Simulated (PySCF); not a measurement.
# TPSSh/6-31G(d) (spherical functions) run of BHSClF (SMILES FB(S)Cl)

What is the vertical ionisation energy of BHSClF at TPSSh/6-31G* (spherical functions)? 

Program for the calculation: PySCF 2.14.0.

## 1. Starting point

BHSClF: 5 atoms, total charge 0, spin state singlet. SMILES: `FB(S)Cl`. The coordinates come from a PBE0-D4/def2-TZVP relaxation. This is one conformer, not always the lowest.

Bond lengths: F1–B2 1.319 Å, B2–S3 1.794 Å, B2–Cl4 1.749 Å, S3–H5 1.344 Å. Angles: F1–B2–S3 121.9°, F1–B2–Cl4 118.8°, S3–B2–Cl4 119.3°, B2–S3–H5 95.1°.

## 2. A single-point energy at TPSSh/6-31G(d) (spherical functions)

File job.py:

```python
from pyscf import gto, dft

mol = gto.Mole()
mol.atom = '''
F       -0.530000      -1.166500       0.714900
B       -0.425100      -0.151000      -0.119600
S        1.059600       0.851000      -0.211000
Cl      -1.776300       0.224400      -1.165000
H        1.721700       0.168500       0.739200
'''
mol.spin = 0
mol.verbose = 3
mol.max_memory = 1860
mol.basis = '6-31g*'
mol.build()

mf = dft.RKS(mol)
mf.xc = 'tpssh'
mf.conv_tol = 1e-10
mf.grids.level = 7
mf.kernel()
if not mf.converged:
    mf = mf.newton().run(mf.mo_coeff, mf.mo_occ)

energy = mf.e_tot
print(f'total energy: {energy:.8f} hartree')
```

Started as:

```
OMP_NUM_THREADS=1 python job.py
```

Output:

```text
converged SCF energy = -983.799252207255
total energy: -983.79925221 hartree
```

It took 23 s on 1 thread of Intel Xeon Platinum 8488C (Sapphire Rapids), shared host; peak memory 0.37 GiB.

## 3. The doublet cation at the same level

File job.py:

```python
from pyscf import gto, dft

molecule = gto.M(
    atom=[
    ('F', (-0.530000, -1.166500, 0.714900)),
    ('B', (-0.425100, -0.151000, -0.119600)),
    ('S', (1.059600, 0.851000, -0.211000)),
    ('Cl', (-1.776300, 0.224400, -1.165000)),
    ('H', (1.721700, 0.168500, 0.739200)),
],
    spin=1,
    charge=1,
    verbose=3,
    max_memory=1860,
    basis='6-31g*',
)

ks = dft.UKS(molecule)
ks.xc = 'tpssh'
ks.conv_tol = 1e-10
ks.grids.level = 7
ks.kernel()
if not ks.converged:
    ks = ks.newton().run(ks.mo_coeff, ks.mo_occ)

energy = ks.e_tot
print(f'total energy: {energy:.8f} hartree')
```

Started as:

```
OMP_NUM_THREADS=1 python job.py
```

Output:

```text
converged SCF energy = -983.409658492748  <S^2> = 0.75717401  2S+1 = 2.0071612
total energy: -983.40965849 hartree
```

Run time: 50 s. Hardware: 1 thread of Intel Xeon Platinum 8488C (Sapphire Rapids), shared host; peak memory 0.43 GiB.

## 4. Results

Level: TPSSh/6-31G* (spherical functions).

| quantity | value |
| --- | --- |
| singlet BHSClF: total energy | -983.79925 Eh |
| singlet BHSClF: dipole moment | 1.45 D |
| singlet BHSClF: HOMO energy | -7.66 eV |
| singlet BHSClF: LUMO energy | -0.87 eV |
| singlet BHSClF: HOMO–LUMO gap | 6.79 eV |
| doublet cation: total energy | -983.40966 Eh |
| doublet cation: HOMO energy (highest over α and β) | -14.70 eV |
| doublet cation: LUMO energy (lowest over α and β) | -13.46 eV |
| doublet cation: ⟨S²⟩ | 0.757 |
| vertical ionisation energy (to the doublet cation) | 10.601 eV |

In words: Removing an electron at fixed nuclei costs 10.60 eV (244 kcal/mol). The negative HOMO energy of the first species, 7.66 eV, lies 2.94 eV below that difference. Mulliken charges (doublet cation) run from -0.15 on F1 to +0.44 on S3.
